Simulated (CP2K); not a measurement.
# GFN2-xTB run of B2NH4Cl (SMILES BNBCl)

Aim: the vertical ionisation energy of B2NH4Cl at GFN2-xTB, from 2 runs. 

Program for the calculation: CP2K 2026.2.

3 further runs of the same task are left out: 3 set aside as unsound or not needed.

## 1. The structure to begin with

B2NH4Cl: 8 atoms, total charge 0, spin state singlet. As SMILES, `BNBCl`. The coordinates come from a GFN2-xTB relaxation. This is one conformer, not always the lowest.

Bond lengths: B1–N2 1.413 Å, N2–B3 1.417 Å, B3–Cl4 1.701 Å, B1–H5 1.167 Å, B1–H6 1.170 Å, N2–H7 1.012 Å, B3–H8 1.173 Å. Angles: B1–N2–B3 130.7°, N2–B3–Cl4 121.0°, B1–N2–H7 115.3°, B3–N2–H7 114.0°, N2–B1–H5 119.5°, N2–B1–H6 118.4°, N2–B3–H8 120.3°, Cl4–B3–H8 118.7°, H5–B1–H6 122.0°.

## 2. Energy and forces at GFN2-xTB

File molecule.pdb:

```
HETATM    1 B    MOL A   1       0.120   1.186  -0.529  1.00  0.00           B
HETATM    2 N    MOL A   1      -0.027   0.190   0.463  1.00  0.00           N
HETATM    3 B    MOL A   1      -0.108  -1.220   0.351  1.00  0.00           B
HETATM    4 Cl   MOL A   1      -0.030  -1.984  -1.167  1.00  0.00          CL
HETATM    5 H    MOL A   1       0.193   0.874  -1.651  1.00  0.00           H
HETATM    6 H    MOL A   1       0.165   2.306  -0.192  1.00  0.00           H
HETATM    7 H    MOL A   1      -0.085   0.531   1.414  1.00  0.00           H
HETATM    8 H    MOL A   1      -0.228  -1.884   1.311  1.00  0.00           H
END
```

File job.inp:

```
&FORCE_EVAL
  METHOD QS
  &DFT
    &QS
      METHOD XTB
      EPS_DEFAULT 1.0E-10
      &XTB
        GFN_TYPE TBLITE
        &TBLITE
          METHOD GFN2
        &END
        CHECK_ATOMIC_CHARGES F
      &END
    &END
    # no periodic images
    &POISSON
      PERIODIC NONE
      POISSON_SOLVER ANALYTIC
    &END
    # self-consistent field
    &SCF
      SCF_GUESS ATOMIC
      EPS_SCF 1.0E-07
      MAX_SCF 150
      ADDED_MOS 4
      &DIAGONALIZATION
        ALGORITHM STANDARD
      &END
      &MIXING
        METHOD DIRECT_P_MIXING
        ALPHA 0.4
      &END
      &SMEAR ON
        METHOD FERMI_DIRAC
        ELECTRONIC_TEMPERATURE [K] 300
      &END
    &END
    # extra output
    &PRINT
      &MOMENTS
        PERIODIC F
        REFERENCE COM
        MAX_MOMENT 1
      &END
      &MO ON
        ENERGIES T
        OCCUPATION_NUMBERS T
        NDIGITS 6
        &EACH
          QS_SCF 0
        &END
        ADD_LAST NUMERIC
      &END
      &HIRSHFELD OFF
      &END
    &END
  &END
  # structure
  &SUBSYS
    &CELL
      ABC 10.4 14.3 13.1
      PERIODIC NONE
    &END
    &TOPOLOGY
      COORD_FILE_NAME molecule.pdb
      COORD_FILE_FORMAT PDB
      CONN_FILE_FORMAT OFF
      &CENTER_COORDINATES
      &END
    &END
  &END
  # extra output
  &PRINT
    &FORCES ON
    &END
  &END
&END

&GLOBAL
  PROJECT_NAME job
  RUN_TYPE ENERGY_FORCE
  PRINT_LEVEL MEDIUM
&END
```

Started as:

```sh
$ OMP_NUM_THREADS=1 cp2k.psmp -i job.inp -o job.out
```

Log:

```text
CP2K| version string:                                       CP2K version 2026.2
 CP2K| Input file name                                                   job.inp

 GLOBAL| Basis set file name                                           BASIS_SET
 GLOBAL| Potential file name                                           POTENTIAL
 GLOBAL| Coordinate file name                                       molecule.pdb
 GLOBAL| Method name                                                        CP2K
 GLOBAL| Project name                                                        job
 GLOBAL| Run type                                                   ENERGY_FORCE
 GLOBAL| FFT library                                                       FFTW3
 GLOBAL| Diagonalization library                                       ScaLAPACK
 GLOBAL| Global print level                                               MEDIUM
 GLOBAL| Total number of message passing processes                             1
 GLOBAL| Number of threads for this process                                    1
 GLOBAL| CPU model name                                 Intel(R) Xeon(R) 6975P-C

 CELL| Volume [angstrom^3]:                                          1948.232000
 CELL| Vector a [angstrom]:      10.400     0.000     0.000   |a| =    10.400000
 CELL| Vector b [angstrom]:       0.000    14.300     0.000   |b| =    14.300000
 CELL| Vector c [angstrom]:       0.000     0.000    13.100   |c| =    13.100000
 CELL| Angle (b,c), alpha [degree]:                                    90.000000
 CELL| Angle (a,c), beta  [degree]:                                    90.000000
 CELL| Angle (a,b), gamma [degree]:                                    90.000000
 CELL| Numerically orthorhombic:                                             YES
 CELL| Periodicity                                                          NONE

                  #####   #####        #     #   #     #       #
                 #     # #     #      #    ##### #     #   # #####  ####
                 #     # #           #       #   ###   #       #   #    #
                 #     #  #####     #        #   #  #  #   #   #   ######
                 #   # #       #   #         #   #   # #   #   #   #
                 #    #  #     #  #          #   #  #  # # #   #    #   #
                  #### #  #####  #           #   ###   ##  #   #     ###

                                   GFN2-xTB
                                 Version 0.0

 xTB| Parameter file                                             xTB1_parameters
 xTB| Basis expansion STO-NG                                                   6
 xTB| Basis expansion STO-NG for Hydrogen                                      4
 xTB| Repulsive pair potential accuracy                               0.1000E-09
 xTB| Repulsive enhancement factor                                      0.000000
 xTB| Halogen interaction potential                                            T
 xTB| Halogen interaction potential cutoff radius                         20.000
 xTB| Nonbonded interactions                                                   F
 xTB| vdW potential type:                                              DFTD3(BJ)
 xTB| D3 Dispersion: Parameter                                         dftd3.dat
 xTB| Huckel constants ks kp kd                        1.850     2.250     2.000
 xTB| Huckel constants ksp k2sh                                  2.080     2.850
 xTB| Mataga-Nishimoto exponent                                            2.000
 xTB| Repulsion potential exponent                                         1.500
 xTB| Coordination number scaling kcn(s) kcn(p) kc     0.006    -0.003    -0.005
 xTB| Electronegativity scaling                                           -0.007
 xTB| Halogen potential scaling kxr kx2                          1.300     0.440
 xTB| SCC mixer:                                                       AUTO
 xTB| tblite accuracy:                                                 1.000E+00
 xTB| tblite SCC mixer damping:                                            0.400
 xTB| tblite SCC mixer iterations:                                           250
 xTB| tblite SCC mixer memory:                                               250
 xTB| tblite SCC mixer solver:                                         GVD
 xTB| tblite SCC mixer omega0:                                         1.000E-02
 xTB| tblite SCC mixer min weight:                                     1.000E+00
 xTB| tblite SCC mixer max weight:                                     1.000E+05
 xTB| tblite SCC mixer weight factor:                                  1.000E-02

 ATOMIC KIND INFORMATION

  1. Atomic kind: B                                     Number of atoms:       2

     Orbital Basis Set                                                 B _STO-4G

       Number of orbital shell sets:                                           2
       Number of orbital shells:                                               2
       Number of primitive Cartesian functions:                                8
       Number of Cartesian basis functions:                                    4
       Number of spherical basis functions:                                    4
       Norm type:                                                              3

     AE Potential information for                                          Boron
       Gaussian exponent of the core charge distribution:               2.974420
       Electronic configuration (s p d ...):                       2   1   0   0

  2. Atomic kind: N                                     Number of atoms:       1

[... 105 lines left out ...]
 Number of electrons:                                                         22
 Number of occupied orbitals:                                                 11
 Number of molecular orbitals:                                                25

 Number of orbital functions:                                                 25
 Number of independent orbital functions:                                     25

 SCF WAVEFUNCTION OPTIMIZATION

  Step     Update method      Time    Convergence         Total energy    Change
  ------------------------------------------------------------------------------
     1 TBLite/Diag 0.40E+00    0.0     1.14883313       -10.5726234953 -1.06E+01
     2 TBLite/Diag 0.40E+00    0.0     1.22900776       -11.7324835828 -1.16E+00
     3 TBLite/Diag 0.40E+00    0.0     0.24444407       -12.0508859280 -3.18E-01
     4 TBLite/Diag 0.40E+00    0.0     0.01964824       -12.0577132798 -6.83E-03
     5 TBLite/Diag 0.40E+00    0.0     0.04901206       -12.0679476182 -1.02E-02
     6 TBLite/Diag 0.40E+00    0.0     0.01371379       -12.0685434203 -5.96E-04
     7 TBLite/Diag 0.40E+00    0.0     0.01166055       -12.0688185158 -2.75E-04
     8 TBLite/Diag 0.40E+00    0.0     0.00255036       -12.0688258502 -7.33E-06
     9 TBLite/Diag 0.40E+00    0.0     0.00252861       -12.0688214618  4.39E-06
    10 TBLite/Diag 0.40E+00    0.0     0.00201089       -12.0688390884 -1.76E-05
    11 TBLite/Diag 0.40E+00    0.0     0.00098770       -12.0688405092 -1.42E-06
    12 TBLite/Diag 0.40E+00    0.0     0.00010604       -12.0688405628 -5.36E-08
    13 TBLite/Diag 0.40E+00    0.0     0.00012474       -12.0688405665 -3.71E-09
    14 TBLite/Diag 0.40E+00    0.0     0.00006028       -12.0688405742 -7.70E-09
    15 TBLite/Diag 0.40E+00    0.0     0.00000823       -12.0688405742  1.26E-11
    16 TBLite/Diag 0.40E+00    0.0     0.00000484       -12.0688405743 -4.58E-11
    17 TBLite/Diag 0.40E+00    0.0     0.00000068       -12.0688405743 -6.59E-13
    18 TBLite/Diag 0.40E+00    0.0     0.00000025       -12.0688405743 -6.57E-14
    19 TBLite/Diag 0.40E+00    0.0     0.00000005       -12.0688405743 -8.88E-15

  *** SCF run converged in    19 steps ***

  Core Hamiltonian energy:                                    -12.22107986944918
  Repulsive potential energy:                                   0.09790974313901
  Electrostatic energy:                                         0.05826595955456
  Self-consistent dispersion energy:                           -0.00393748823778
  Non-self consistent dispersion energy:                        0.00000108073360
  Correction for halogen bonding:                               0.00000000000000
  Electronic entropic energy:                                  -0.00000000000000
  Fermi energy:                                                -0.29489729473043

  Total energy:                                               -12.06884057425979
  Total energy (extrapolated to T->0):                        -12.06884057425979

 MULLIKEN POPULATION ANALYSIS

  # Atom   Element   Kind        Atomic population                    Net charge
       1     B          1                 2.742834                      0.257166
       3     B          1                 2.652270                      0.347730
       2     N          2                 5.279179                     -0.279179
[... 4 lines of this table left out ...]
       8     H          4                 1.086011                     -0.086011
 # Total charge                          22.000000                      0.000000

 TB_DIPOLE| Dipole type                                             non-periodic
 TB_DIPOLE| Ref. Point [Bohr]       9.82777856      11.54172799      11.69785476
 TB_DIPOLE| Moment [a.u.]          -0.03619376       0.45641613       0.77443661
 TB_DIPOLE| Moment [Debye]         -0.09199534       1.16009397       1.96842133
 TB_DIPOLE| Derivative [a.u.]       0.00000000       0.00000000       0.00000000

 MO| EIGENVALUES AND OCCUPATION NUMBERS
 MO|
 MO|  Index      Eigenvalue [a.u.]        Eigenvalue [eV]             Occupation
 MO|      1              -1.037758             -28.238819               2.000000
 MO|      2              -0.620643             -16.888548               2.000000
 MO|      3              -0.548762             -14.932569               2.000000
[... 21 lines of this table left out ...]
 MO|     25               0.495246              13.476337               0.000000
 MO| Sum:                                                              22.000000
 MO| E(Fermi):           -0.294897 a.u.         -8.024563 eV
 MO| Band gap:            0.148158 a.u.          4.031590 eV

 ENERGY| Total FORCE_EVAL ( QS ) energy [hartree]            -12.068840574259793

 FORCES| Atomic forces [hartree/bohr]
 FORCES|   Atom     x               y               z               |f|
 FORCES|      1  2.54780890E-05  1.79183871E-04 -9.24414469E-05   2.03227493E-04
 FORCES|      2 -1.37400848E-04  1.09441975E-04  7.69584833E-04   7.89377827E-04
 FORCES|      3  1.89946771E-04  7.88313329E-05 -4.49047822E-04   4.93900902E-04
[... 5 lines of this table left out ...]
 FORCES| Sum    -4.20128342E-19 -8.84437922E-17 -8.32938319E-17
 FORCES| Total atomic force                                       1.21492153E-16

 MEMORY| Estimated peak process memory [MiB]                                 189

 -------------------------------------------------------------------------------
 ----                             MULTIGRID INFO                            ----
 -------------------------------------------------------------------------------
 total grid count     :           930              cutoff [a.u.]            1.00

 -------------------------------------------------------------------------------
 -                                                                             -
 -                                T I M I N G                                  -
 -                                                                             -
 -------------------------------------------------------------------------------
 SUBROUTINE                       CALLS  ASD         SELF TIME        TOTAL TIME
                                MAXIMUM       AVERAGE  MAXIMUM  AVERAGE  MAXIMUM
 CP2K                                 1  1.0    0.005    0.005    0.056    0.056
 qs_forces                            1  2.0    0.000    0.000    0.045    0.045
 qs_energies                          1  3.0    0.000    0.000    0.042    0.042
 scf_env_do_scf                       1  4.0    0.000    0.000    0.037    0.037
 scf_env_do_scf_inner_loop           19  5.0    0.003    0.003    0.037    0.037
 qs_scf_new_mos                      19  6.0    0.000    0.000    0.027    0.027
 cp_dbcsr_plus_fm_fm_t               21  7.9    0.000    0.000    0.014    0.014
 calculate_dm_sparse                 20  7.0    0.000    0.000    0.014    0.014
 dbcsr_multiply_generic              21  8.9    0.001    0.001    0.010    0.010
 copy_dbcsr_to_fm                    39  7.4    0.000    0.000    0.007    0.007
 dbcsr_complete_redistribute         81  9.2    0.003    0.003    0.006    0.006
 make_m2s                            42  9.9    0.000    0.000    0.006    0.006
 eigensolver                         20  7.0    0.001    0.001    0.005    0.005
 rebuild_ks_matrix                   20  6.8    0.000    0.000    0.005    0.005
 build_tblite_ks_matrix              20  7.8    0.005    0.005    0.005    0.005
 -------------------------------------------------------------------------------

 -------------------------------------------------------------------------------
```

Wall time 0.97 s (1 thread of Intel Xeon 6975P-C (Granite Rapids), shared host); peak memory 0.19 GiB.

(Part 1 of 2 ends here.)
